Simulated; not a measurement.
# SbS3: one candidate of a structure search

Aim: relax a trial structure of SbS3 and see where it ends.

Program: an electronic-structure code. Level of theory: DFT PBE, scalar-relativistic, plane waves, PAW. These are calculated values, not measurements.

## 1. The system as given

Symmetry: P4/mmm, No. 123, tetragonal system. Conventional cell: a = 4.349 Å, b = 4.349 Å, c = 6.343 Å, α = 90.00°, β = 90.00°, γ = 90.00°. Around Sb (site symmetry 4/mmm) lie 4 S at 3.08 Å. Around S (site symmetry 4mm) lie 1 S at 1.85 Å. S (site symmetry 4/mmm) has 2 S at 1.85 Å in its first shell of neighbours.

As a file:

```xyz
4
Lattice="4.3491 0.0000 0.0000 0.0000 4.3491 0.0000 0.0000 0.0000 6.3427" Properties=species:S:1:pos:R:3 pbc="T T T"
Sb    2.1746    2.1746    3.1714
S     0.0000    0.0000    5.0244
S     0.0000    0.0000    1.3184
S     0.0000    0.0000    3.1714
```

Recipe of the guess: random cell by space group and Wyckoff sites (P4/mmm, No. 123). Lengths come from tabulated atomic sizes and are only a guess.

## 2. The guess as it stands, on a coarse mesh

Contents of input.yaml:

```yaml
crystal:
  lattice:
    - [4.34912964, 0.0, 0.0]
    - [0.0, 4.34912964, 0.0]
    - [0.0, 0.0, 6.34274832]
  atoms:
    - { symbol: Sb, position: [0.5, 0.5, 0.5] }
    - { symbol: S, position: [0.0, 0.0, 0.79214299] }
    - { symbol: S, position: [0.0, 0.0, 0.20785701] }
    - { symbol: S, position: [0.0, 0.0, 0.5] }
basis:
  ecutwfc: 420
kpoints:
  mp_grid: { grid: [4, 4, 4] }
hamiltonian:
  xc: pbe
scf:
  occupations: { method: gaussian, width: 0.1 }
  lower_state_search: "off"
output:
  forces: true
  stress: true
  eigenvalues: true
```

Command:

```
> dft run input.yaml --threads 1 --pin off --max-ram 2560MiB --backend cpu --events-out ev --progress --plain --runs-dir out
```

Output, shortened:

```text
Warning: RAYON_NUM_THREADS=1 ignored (pool sized by the plan → 1); use --threads N
[...]
Pseudopotentials: kind: paw
Pseudopotential: Sb, paw, valence charge 15, recommended cutoff 420 eV (normal), Sb.paw
Pseudopotential: S, paw, valence charge 6, recommended cutoff 420 eV (normal), S.paw
Functional definition: PBE
[...]
Crystal: 4 atoms, lattice volume = 119.973 Å³
Basis set: ecut = 420 eV, 2365 PW (Γ), exchange–correlation on 60×60×90 points (8 copies of the dense FFT grid, shifted against one another)
Bands: 21, of which v1, the nominal top of the filled ones, is band 17 counted from 1 (16 counted from 0)
Symmetry: 16 space group operations
Space group: P4/mmm (ITA 123), of the structure as read, at distance tolerance 4.9e-5 Å
k-points: 18 of 64
[...]
SCF iter   1: F=—  HF=-9185.445431 eV  |F-HF|=—  |Δ(HF+E_count)|=         —  Δρ=7.93e-3  dr2=1.05e-1  ethr=1.77e-3  ⟨swp⟩=7.3  Hψ=2094  notcnv=0
[...]
SCF iter   9: F=-9185.421519 eV  HF=-9185.421519 eV  |F-HF|=4.73e-11  |Δ(HF+E_count)|=   2.27e-8  Δρ=1.35e-6  dr2=3.98e-9  ethr=3.03e-10  ⟨swp⟩=4.7  Hψ=1360  notcnv=0
[...]
SCF converged after 9 iterations
Free energy (F): -9185.421519 eV
[...]
E sigma→0 (E₀):  -9185.406179 eV
Entropy (-TS):   -0.030681 eV (-7.670 meV/atom)
Fermi energy:    4.447428 eV
[...]
--- Forces (eV/Å), atoms counted from 1 ---
  atom   1  Sb     0.00000000     0.00000000     0.00000000
  atom   2  S      0.00000000     0.00000000     6.21878166
  atom   3  S      0.00000000     0.00000000    -6.21878166
  atom   4  S      0.00000000     0.00000000     0.00000000
[...]
--- Stress (GPa, compression-positive) ---
       -3.349846       0.000000       0.000000
        0.000000      -3.349846       0.000000
        0.000000       0.000000      26.458661
  P = ⅓ Tr σ = 6.5863 GPa (65.863 kbar)
--- Band table (eV; the first three rows and the last of 18) ---
  k-point 0: bands = ["-24.9763", "-24.9527", "-24.9527", "-24.8870", "-24.8824", "-13.6336", "-10.2198", "-6.4647", "-4.2160", "-1.5485", "-1.5485", "-0.4317", "2.2053", "2.2053", "3.3940", "3.7895", "3.9517", "3.9517", "6.3818", "6.3818", "7.4947"]
[...]
```

It took 5.8 s on 1 thread of Intel Xeon at 2.50GHz (Skylake/Cascade Lake), shared host; peak memory 0.38 GiB.

From the probe: pressure 6.6 GPa, largest force 6.22 eV/Å, gap on this mesh none (metal). A cheap, loose relaxation comes first.

## 3. A loose first relaxation

Changes to input.yaml since step 2:

```diff
@@ -23 +23,6 @@
   eigenvalues: true
+relax:
+  adjacent_minimum: "off"
+  f_tol: 0.04
+  max_steps: 70
+  cell: { stress_tol: 0.4 }
```

Command:

```
> dft run input.yaml --threads 1 --pin off --max-ram 2560MiB --backend cpu --events-out ev --progress --plain --runs-dir out
```

Output:

```text
Warning: RAYON_NUM_THREADS=1 ignored (pool sized by the plan → 1); use --threads N
Engine: dft, x86_64-unknown-linux-gnu
Pseudopotentials: kind: paw
Pseudopotential: Sb, paw, valence charge 15, recommended cutoff 420 eV (normal), Sb.paw
Pseudopotential: S, paw, valence charge 6, recommended cutoff 420 eV (normal), S.paw
Functional definition: PBE
  parameter kappa = 0.804
  parameter beta = 0.06672455060314922
  exchange = pbe_x(kappa = kappa, mu = beta*pi^2/3)
  correlation = pbe_c(beta = beta)
Crystal: 4 atoms, lattice volume = 119.973 Å³
Basis set: ecut = 420 eV, 2365 PW (Γ), exchange–correlation on 60×60×90 points (8 copies of the dense FFT grid, shifted against one another)
Bands: 21, of which v1, the nominal top of the filled ones, is band 17 counted from 1 (16 counted from 0)
Symmetry: 16 space group operations
Space group: P4/mmm (ITA 123), of the structure as read, at distance tolerance 4.9e-5 Å
k-points: 18 of 64
Non-local potential: Sb, projectors of the file, l = 0: 2, l = 1: 2, l = 2: 2, l = 3: 2
Non-local potential: S, projectors of the file, l = 0: 2, l = 1: 2, l = 2: 2
PAW form: soft (Blöchl's): semilocal exchange-correlation on the pseudo side does not see the compensation charge
PAW one-centre angular grid: Sb, 590 points (default); XC on 64 Gauss nodes
PAW one-centre angular grid: S, 110 points (default); XC on 64 Gauss nodes
Initial density: superposition of atomic densities (neutral atoms: chi_scale 0, normalization atom), corrected by the library's trained network
Initial wavefunctions: pseudopotential atomic-orbital guess
Functional: x = pbe(κ = 0.804, μ = 0.2195149727645171), c = pbe(β = 0.06672455060314922)
SCF iter   1: F=—  HF=-9185.445430 eV  |F-HF|=—  |Δ(HF+E_count)|=         —  Δρ=7.93e-3  dr2=1.05e-1  ethr=1.77e-3  ⟨swp⟩=7.3  Hψ=2094  notcnv=0
preconditioner: auto → LDOS  [metal: Δε(μ)=0.093 eV  Ē_g=7.530 eV  σ=0.100 eV  W_gap=0.46  n_scr=20 (ndim 8)  ℏωp=15.5 eV  f_vac=0.117  D(μ)=5.89/eV (n_scr^D=50)  β→1.0]
SCF iter   2: F=—  HF=-9185.423995 eV  |F-HF|=—  |Δ(HF+E_count)|=   2.14e-2  Δρ=3.24e-3  dr2=2.99e-2  ethr=3.20e-4  ⟨swp⟩=2.0  Hψ=751  notcnv=0  defer=1
SCF iter   3: F=—  HF=-9185.421321 eV  |F-HF|=—  |Δ(HF+E_count)|=   2.67e-3  Δρ=8.95e-4  dr2=2.22e-3  ethr=9.06e-5  ⟨swp⟩=2.7  Hψ=653  notcnv=0  defer=1
SCF iter   4: F=—  HF=-9185.421360 eV  |F-HF|=—  |Δ(HF+E_count)|=   3.92e-5  Δρ=4.40e-4  dr2=5.19e-4  ethr=6.72e-6  ⟨swp⟩=2.3  Hψ=563  notcnv=0  defer=1
SCF iter   5: F=—  HF=-9185.421294 eV  |F-HF|=—  |Δ(HF+E_count)|=   6.60e-5  Δρ=1.40e-4  dr2=7.89e-5  ethr=1.57e-6  ⟨swp⟩=2.6  Hψ=629  notcnv=0  defer=1
SCF iter   6: F=—  HF=-9185.421518 eV  |F-HF|=—  |Δ(HF+E_count)|=   2.24e-4  Δρ=4.96e-5  dr2=5.33e-6  ethr=2.39e-7  ⟨swp⟩=2.1  Hψ=496  notcnv=0  defer=1
SCF iter   7: F=—  HF=-9185.421519 eV  |F-HF|=—  |Δ(HF+E_count)|=   6.08e-7  Δρ=1.65e-5  dr2=7.26e-7  ethr=1.62e-8  ⟨swp⟩=2.1  Hψ=558  notcnv=0  defer=1
SCF iter   8: F=—  HF=-9185.421519 eV  |F-HF|=—  |Δ(HF+E_count)|=   1.34e-7  Δρ=7.64e-6  dr2=1.11e-7  ethr=2.20e-9  ⟨swp⟩=2.0  Hψ=680  notcnv=0  defer=1
SCF iter   9: F=-9185.421519 eV  HF=-9185.421519 eV  |F-HF|=4.18e-11  |Δ(HF+E_count)|=   2.28e-8  Δρ=1.35e-6  dr2=3.97e-9  ethr=3.03e-10  ⟨swp⟩=4.7  Hψ=1360  notcnv=0
SCF 1 converged in 9 iterations: F = -9185.421519 eV  dr2 = 3.97e-9
relax step   1: F+E_penalty+E_count = -9185.42151885 eV  Δ(F+E_penalty+E_count) = +0.000e0 eV  max|allowed force component| = 6.219e0 eV/Å  Δτ_max = 0.0000 Å  P = +6.586 GPa  Ω = 119.973 Å³  (9 SCF iters, dr2 threshold 1.00e-7 eV, accepted)
Crystal: 4 atoms, lattice volume = 110.673 Å³
Basis set: ecut = 420 eV, 2165 PW (Γ), exchange–correlation on 60×60×90 points (8 copies of the dense FFT grid, shifted against one another)
Initial density: handed on by an earlier stage of this run
Initial wavefunctions: those handed on with the density
iter 1 solved again at ethr=1.44e-3 eV; its pass at ethr=3.10e-3 eV (dr2=4.74e-1 eV) is discarded
SCF iter   1: F=—  HF=-9187.110787 eV  |F-HF|=—  |Δ(HF+E_count)|=         —  Δρ=1.41e-2  dr2=4.81e-1  ethr=1.44e-3  ⟨swp⟩=1.0  Hψ=2580  notcnv=0
preconditioner: auto → LDOS  [metal: Δε(μ)=0.002 eV  Ē_g=8.506 eV  σ=0.100 eV  W_gap=0.01  n_scr=20 (ndim 8)  ℏωp=16.9 eV  f_vac=0.089  D(μ)=8.08/eV (n_scr^D=106)  β→1.0]
SCF iter   2: F=—  HF=-9187.058376 eV  |F-HF|=—  |Δ(HF+E_count)|=   5.24e-2  Δρ=7.18e-3  dr2=8.57e-2  ethr=1.44e-3  ⟨swp⟩=2.2  Hψ=569  notcnv=0
SCF iter   3: F=—  HF=-9187.044169 eV  |F-HF|=—  |Δ(HF+E_count)|=   1.42e-2  Δρ=2.97e-3  dr2=1.92e-2  ethr=2.60e-4  ⟨swp⟩=2.0  Hψ=673  notcnv=0
SCF iter   4: F=—  HF=-9187.041439 eV  |F-HF|=—  |Δ(HF+E_count)|=   2.73e-3  Δρ=1.12e-3  dr2=3.00e-3  ethr=5.82e-5  ⟨swp⟩=2.2  Hψ=517  notcnv=0
SCF iter   5: F=—  HF=-9187.041077 eV  |F-HF|=—  |Δ(HF+E_count)|=   3.62e-4  Δρ=3.55e-4  dr2=3.77e-4  ethr=9.09e-6  ⟨swp⟩=1.1  Hψ=379  notcnv=0
SCF iter   6: F=—  HF=-9187.041215 eV  |F-HF|=—  |Δ(HF+E_count)|=   1.37e-4  Δρ=8.37e-5  dr2=2.05e-5  ethr=1.14e-6  ⟨swp⟩=1.9  Hψ=466  notcnv=0
SCF iter   7: F=—  HF=-9187.041217 eV  |F-HF|=—  |Δ(HF+E_count)|=   2.25e-6  Δρ=3.46e-5  dr2=3.72e-6  ethr=6.22e-8  ⟨swp⟩=2.1  Hψ=516  notcnv=0
SCF iter   8: F=—  HF=-9187.041217 eV  |F-HF|=—  |Δ(HF+E_count)|=   4.42e-7  Δρ=1.63e-5  dr2=1.04e-6  ethr=1.13e-8  ⟨swp⟩=2.4  Hψ=515  notcnv=0
SCF iter   9: F=-9187.041216 eV  HF=-9187.041216 eV  |F-HF|=9.55e-8  |Δ(HF+E_count)|=   1.77e-7  Δρ=5.95e-6  dr2=1.13e-7  ethr=1.21e-9  ⟨swp⟩=5.4  Hψ=1498  notcnv=0
the search or the solves at the SCF's close seem to have found levels that the self-consistency loop had missed (the run counts 1). By its estimate they hold under 1e-12 electrons; where the run keeps them, the occupations were computed again with them
SCF 2 converged in 9 iterations: F = -9187.041216 eV  dr2 = 1.13e-7
relax step   2: F+E_penalty+E_count = -9187.04121627 eV  Δ(F+E_penalty+E_count) = -1.620e0 eV  max|allowed force component| = 2.980e0 eV/Å  Δτ_max = 0.1207 Å  P = +2.024 GPa  Ω = 110.673 Å³  energy of the carried Pulay correction = +8.302e-4 eV  (9 SCF iters, dr2 threshold 4.00e-7 eV, accepted)
Crystal: 4 atoms, lattice volume = 100.755 Å³
Basis set: ecut = 420 eV, 1997 PW (Γ), exchange–correlation on 60×60×90 points (8 copies of the dense FFT grid, shifted against one another)
iter 1 solved again at ethr=2.59e-4 eV; its pass at ethr=3.10e-3 eV (dr2=8.55e-2 eV) is discarded
SCF iter   1: F=—  HF=-9187.814563 eV  |F-HF|=—  |Δ(HF+E_count)|=         —  Δρ=8.29e-3  dr2=8.65e-2  ethr=2.59e-4  ⟨swp⟩=1.4  Hψ=2566  notcnv=0
preconditioner: auto → LDOS  [metal: Δε(μ)=0.098 eV  Ē_g=8.718 eV  σ=0.100 eV  W_gap=0.48  n_scr=20 (ndim 8)  ℏωp=17.7 eV  f_vac=0.060  D(μ)=3.75/eV (n_scr^D=36)  β→1.0]
SCF iter   2: F=—  HF=-9187.800461 eV  |F-HF|=—  |Δ(HF+E_count)|=   1.41e-2  Δρ=3.87e-3  dr2=1.73e-2  ethr=2.59e-4  ⟨swp⟩=2.0  Hψ=632  notcnv=0
SCF iter   3: F=—  HF=-9187.797304 eV  |F-HF|=—  |Δ(HF+E_count)|=   3.16e-3  Δρ=1.34e-3  dr2=2.51e-3  ethr=5.25e-5  ⟨swp⟩=2.0  Hψ=558  notcnv=0
SCF iter   4: F=—  HF=-9187.797032 eV  |F-HF|=—  |Δ(HF+E_count)|=   2.72e-4  Δρ=4.18e-4  dr2=2.57e-4  ethr=7.61e-6  ⟨swp⟩=2.3  Hψ=545  notcnv=0
SCF iter   5: F=—  HF=-9187.797028 eV  |F-HF|=—  |Δ(HF+E_count)|=   4.24e-6  Δρ=9.14e-5  dr2=9.75e-6  ethr=7.79e-7  ⟨swp⟩=2.4  Hψ=555  notcnv=0
SCF iter   6: F=—  HF=-9187.797028 eV  |F-HF|=—  |Δ(HF+E_count)|=   1.57e-7  Δρ=2.31e-5  dr2=1.19e-6  ethr=2.95e-8  ⟨swp⟩=2.5  Hψ=672  notcnv=0
SCF iter   7: F=-9187.797028 eV  HF=-9187.797028 eV  |F-HF|=1.90e-8  |Δ(HF+E_count)|=   1.38e-8  Δρ=4.20e-6  dr2=2.71e-8  ethr=1.21e-9  ⟨swp⟩=6.4  Hψ=1769  notcnv=0
SCF 3 converged in 7 iterations: F = -9187.797028 eV  dr2 = 2.71e-8
relax step   3: F+E_penalty+E_count = -9187.79702769 eV  Δ(F+E_penalty+E_count) = -7.558e-1 eV  max|allowed force component| = 1.373e0 eV/Å  Δτ_max = 0.1118 Å  P = +3.201 GPa  Ω = 100.755 Å³  energy of the carried Pulay correction = +1.793e-3 eV  (7 SCF iters, dr2 threshold 4.00e-7 eV, accepted)
[... from here on, the SCF cycles and remarks between the steps are left out ...]
relax step   4: F+E_penalty+E_count = -9188.23285097 eV  Δ(F+E_penalty+E_count) = -4.358e-1 eV  max|allowed force component| = 1.086e0 eV/Å  Δτ_max = 0.0917 Å  P = +2.808 GPa  Ω = 100.484 Å³  energy of the carried Pulay correction = +1.821e-3 eV  (7 SCF iters, dr2 threshold 4.00e-7 eV, accepted)
relax step   5: F+E_penalty+E_count = -9188.66064971 eV  Δ(F+E_penalty+E_count) = -4.278e-1 eV  max|allowed force component| = 1.030e0 eV/Å  Δτ_max = 0.1441 Å  P = +3.898 GPa  Ω = 104.079 Å³  energy of the carried Pulay correction = +1.461e-3 eV  (8 SCF iters, dr2 threshold 4.00e-7 eV, accepted)
relax step   6: F+E_penalty+E_count = -9188.84920896 eV  Δ(F+E_penalty+E_count) = -1.886e-1 eV  max|allowed force component| = 1.241e0 eV/Å  Δτ_max = 0.0023 Å  P = -0.260 GPa  Ω = 111.093 Å³  energy of the carried Pulay correction = +7.913e-4 eV  (6 SCF iters, dr2 threshold 4.00e-7 eV, accepted)
relax step   7: F+E_penalty+E_count = -9189.05973029 eV  Δ(F+E_penalty+E_count) = -2.105e-1 eV  max|allowed force component| = 1.327e0 eV/Å  Δτ_max = 0.0817 Å  P = +1.269 GPa  Ω = 113.995 Å³  energy of the carried Pulay correction = +5.260e-4 eV  (8 SCF iters, dr2 threshold 4.00e-7 eV, accepted)
relax step   8: F+E_penalty+E_count = -9189.14235775 eV  Δ(F+E_penalty+E_count) = -8.263e-2 eV  max|allowed force component| = 5.080e-1 eV/Å  Δτ_max = 0.0038 Å  P = -0.085 GPa  Ω = 114.207 Å³  energy of the carried Pulay correction = +5.070e-4 eV  (6 SCF iters, dr2 threshold 4.00e-7 eV, accepted)
relax step   9: F+E_penalty+E_count = -9189.14903899 eV  Δ(F+E_penalty+E_count) = -6.681e-3 eV  max|allowed force component| = 2.078e-2 eV/Å  Δτ_max = 0.0105 Å  P = -0.139 GPa  Ω = 115.821 Å³  energy of the carried Pulay correction = +3.625e-4 eV  (6 SCF iters, dr2 threshold 4.00e-7 eV, accepted)
relax step  10: F+E_penalty+E_count = -9189.20222809 eV  Δ(F+E_penalty+E_count) = -5.319e-2 eV  max|allowed force component| = 3.551e-2 eV/Å  Δτ_max = 0.0000 Å  P = +0.475 GPa  Ω = 115.821 Å³  stress off target by 1.60e0 GPa  SCF on the basis re-selected at this cell (its energy is not comparable with the rows above)  (7 SCF iters)
relax step  11: F+E_penalty+E_count = -9189.22030325 eV  Δ(F+E_penalty+E_count) = -1.808e-2 eV  max|allowed force component| = 8.592e-4 eV/Å  Δτ_max = 0.0163 Å  P = +0.193 GPa  Ω = 118.137 Å³  energy of the carried Pulay correction = -1.785e-4 eV  (6 SCF iters, dr2 threshold 4.00e-7 eV, accepted)
relax step  12: F+E_penalty+E_count = -9189.22854362 eV  Δ(F+E_penalty+E_count) = -8.240e-3 eV  max|allowed force component| = 8.051e-2 eV/Å  Δτ_max = 0.0195 Å  P = +0.164 GPa  Ω = 120.462 Å³  energy of the carried Pulay correction = -3.533e-4 eV  (6 SCF iters, dr2 threshold 4.00e-7 eV, accepted)
relax step  13: F+E_penalty+E_count = -9189.22903215 eV  Δ(F+E_penalty+E_count) = -4.885e-4 eV  max|allowed force component| = 1.697e-2 eV/Å  Δτ_max = 0.0028 Å  P = +0.006 GPa  Ω = 121.216 Å³  energy of the carried Pulay correction = -4.098e-4 eV  (5 SCF iters, dr2 threshold 4.00e-7 eV, accepted)
Basis set: ecut = 420 eV, 2349 PW (Γ), exchange–correlation on 54×54×120 points (8 copies of the dense FFT grid, shifted against one another)
iter 1 solved again at ethr=2.51e-7 eV; its pass at ethr=3.10e-3 eV (dr2=8.28e-5 eV) is discarded
SCF iter   1: F=—  HF=-9189.229225 eV  |F-HF|=—  |Δ(HF+E_count)|=         —  Δρ=4.07e-5  dr2=3.89e-7  ethr=2.51e-7  ⟨swp⟩=3.3  Hψ=3023  notcnv=0
preconditioner: auto → LDOS  [metal: Δε(μ)=0.039 eV  Ē_g=8.565 eV  σ=0.100 eV  W_gap=0.21  n_scr=16 (ndim 8)  ℏωp=16.2 eV  f_vac=0.049  D(μ)=7.38/eV (n_scr^D=64)  β→1.0]
SCF iter   2: F=—  HF=-9189.229563 eV  |F-HF|=—  |Δ(HF+E_count)|=   3.38e-4  Δρ=8.23e-6  dr2=1.11e-7  ethr=1.18e-9  ⟨swp⟩=2.0  Hψ=684  notcnv=0
SCF iter   3: F=—  HF=-9189.229563 eV  |F-HF|=—  |Δ(HF+E_count)|=   2.82e-8  Δρ=3.11e-6  dr2=1.90e-8  ethr=3.37e-10  ⟨swp⟩=2.0  Hψ=583  notcnv=0
SCF iter   4: F=-9189.229563 eV  HF=-9189.229563 eV  |F-HF|=5.88e-10  |Δ(HF+E_count)|=  2.51e-10  Δρ=7.97e-7  dr2=1.01e-9  ethr=7.76e-12  ⟨swp⟩=5.2  Hψ=1756  notcnv=0
SCF 14 converged in 4 iterations: F = -9189.229563 eV  dr2 = 1.01e-9
relax step  14: F+E_penalty+E_count = -9189.22956283 eV  Δ(F+E_penalty+E_count) = -5.307e-4 eV  max|allowed force component| = 1.732e-2 eV/Å  Δτ_max = 0.0000 Å  P = +0.009 GPa  Ω = 121.216 Å³  stress off target by 1.33e-2 GPa  SCF on the basis re-selected at this cell (its energy is not comparable with the rows above)  (4 SCF iters)
basis re-selected at this cell: Δ(F+E_penalty+E_count) = -5.307e-4 eV, ΔP = +0.003 GPa vs the last step (what re-selecting the basis moved, of the pressure what is left beyond the Pulay correction that the steps carried, after the strain that the cell walked since its last selection, with what the two solves' SCF thresholds leave and, on support functions, any second-order correction that the steps lacked; it is no measure of the basis error at this ecutwfc). The dense FFT grid was sized anew with the basis: this SCF ran on 27×27×60 points, the steps before it on 27×27×54, so part of this shift can come from that change (see relax.cell in the input reference). This SCF's stress stands 1.33e-2 GPa from its target on what of the cell is left free (relax.cell.stress_tol is 4.00e-1 GPa) and its largest allowed force component is 1.73e-2 eV/Å (relax.f_tol is 4.00e-2 eV/Å): within both
SCF converged after 4 iterations
Free energy (F): -9189.229563 eV
Harris-Foulkes:  -9189.229563 eV  (|F-HF|=5.88e-10)
Internal energy: -9189.192672 eV  (E = F + TS)
E sigma→0 (E₀):  -9189.211118 eV
Entropy (-TS):   -0.036890 eV (-9.223 meV/atom)
Fermi energy:    4.033128 eV
--- Per-component energies (eV) ---
  E_band       = -303.865911
  E_kinetic    = 520.193056
  E_local      = -2936.473410  (includes V_loc(G=0)·N_el)
  E_nonlocal   = 447.725853
  E_hartree    = 1261.475411
  E_xc         = -425.348084
  E_vxc        = -352.343067  (∫ρ·V_xc dr)
  E_paw        = -6374.251529  (= ΣΔE_a)
  E_vpaw       = -505.919443  (= ΣTr[D̂ρ^β])
  E_aug_tail   = 0.000003  (compensation charges beyond the density's cutoff)
  E_ewald      = -1682.513973
  E_smearing   = -0.036890  (= −TS)
  E_closure    = -0.000000  (closes the sum)
  Σ components = -9189.229563   (vs F -9189.229563, Δ=0.00e0)
--- Forces (eV/Å), atoms counted from 1 ---
  atom   1  Sb     0.00000000     0.00000000     0.00000000
  atom   2  S      0.00000000     0.00000000     0.01732026
  atom   3  S      0.00000000     0.00000000    -0.01732026
  atom   4  S      0.00000000     0.00000000     0.00000000
  max |Σ_I F_I| component: 3.16e-30 eV/Å
--- Stress (GPa, compression-positive) ---
        0.013292       0.000000       0.000000
        0.000000       0.013292       0.000000
        0.000000       0.000000       0.001803
  P = ⅓ Tr σ = 0.0095 GPa (0.095 kbar)
--- Band table (eV; the first three rows and the last of 18) ---
  k-point 0: bands = ["-25.6721", "-25.6581", "-25.5533", "-25.5533", "-25.5427", "-11.4674", "-10.4998", "-6.2519", "-2.5752", "-0.6564", "-0.1834", "-0.1834", "0.0445", "1.3091", "1.3091", "4.6722", "4.6722", "5.5136", "7.5181", "8.5808", "8.8019"]
  k-point 1: bands = ["-25.6721", "-25.6581", "-25.5533", "-25.5533", "-25.5427", "-11.4599", "-10.5152", "-6.2095", "-2.5749", "-1.1780", "-0.1804", "-0.1804", "0.6864", "1.2997", "1.2997", "4.6918", "4.6918", "5.4936", "7.5224", "7.8610", "8.7816"]
  k-point 2: bands = ["-25.6721", "-25.6581", "-25.5533", "-25.5533", "-25.5427", "-11.4522", "-10.5307", "-6.1658", "-2.5745", "-1.4761", "-0.1773", "-0.1773", "1.1223", "1.2904", "1.2904", "4.7115", "4.7115", "5.4747", "7.2539", "7.5267", "8.9536"]
  k-point 17: bands = ["-25.6807", "-25.6407", "-25.5579", "-25.5579", "-25.5265", "-11.1465", "-8.6260", "-5.7132", "-4.5575", "-2.5434", "-2.5434", "-0.5850", "0.0535", "0.0535", "2.4257", "3.4931", "3.4931", "4.1515", "8.3416", "8.4756", "8.4756"]
--- Relaxed structure (12 steps of the walk, 12 accepted, 2 SCFs on fresh bases) ---
  F+E_penalty+E_count = -9189.22956283 eV   max|allowed force component| = 1.732e-2 eV/Å   (the final SCF, on the basis selected at the relaxed cell)
  cell:  # Å, volume = 121.2164 Å³
    - [3.7834054066433307, -5.126755333343476e-33, 0.0]
    - [-5.126755333343476e-33, 3.7834054066433307, 0.0]
    - [0.0, 0.0, 8.468286732299992]
  atoms:
    - { symbol: Sb, position: [0.5, 0.5, 0.5] }
    - { symbol: S, position: [8.38008700927341e-34, -3.6380046749004216e-36, 0.886829811555809] }
    - { symbol: S, position: [5.715964833971888e-34, 9.591250660736729e-35, 0.11317018844419098] }
    - { symbol: S, position: [6.674549334714967e-34, 1.7614321297419058e-34, 0.5] }
```

Wall time 90 s (1 thread of Intel Xeon at 2.50GHz (Skylake/Cascade Lake), shared host); peak memory 0.4 GiB.

Relaxation path:

```csv
step,energy from step 1 (eV/cell),largest force component (eV/Å),pressure (GPa),volume (Å³)
1,0.0000,6.2188,6.59,119.97
2,-1.6197,2.9801,2.02,110.67
3,-2.3755,1.3727,3.20,100.76
4,-2.8113,1.0861,2.81,100.48
5,-3.2391,1.0302,3.90,104.08
6,-3.4277,1.2411,-0.26,111.09
7,-3.6382,1.3274,1.27,114.00
8,-3.7208,0.5080,-0.09,114.21
9,-3.7275,0.0208,-0.14,115.82
10,-3.7807,0.0355,0.47,115.82
11,-3.7988,0.0009,0.19,118.14
12,-3.8070,0.0805,0.16,120.46
13,-3.8075,0.0170,0.01,121.22
14,-3.8080,0.0173,0.01,121.22
```

Step 1 is the start. Steps 10, 14 each repeat the geometry before them on a plane-wave basis chosen anew, so the energy can jump there without any move.

|  | before | after | change |
| --- | --- | --- | --- |
| a (Å) | 4.349 | 3.783 | -13.0 % |
| b (Å) | 4.349 | 3.783 | -13.0 % |
| c (Å) | 6.343 | 8.468 | +33.5 % |
| volume (Å³/atom) | 29.99 | 30.30 | +1.0 % |
| shortest distance (Å) | 1.853 | 1.917 | +3.4 % |
| space group (0.01 Å) | P4/mmm | P4/mmm | same |

The run keeps the 16 symmetry operations of the start, so it could not have lowered the symmetry.

[end of part 1 of 2]
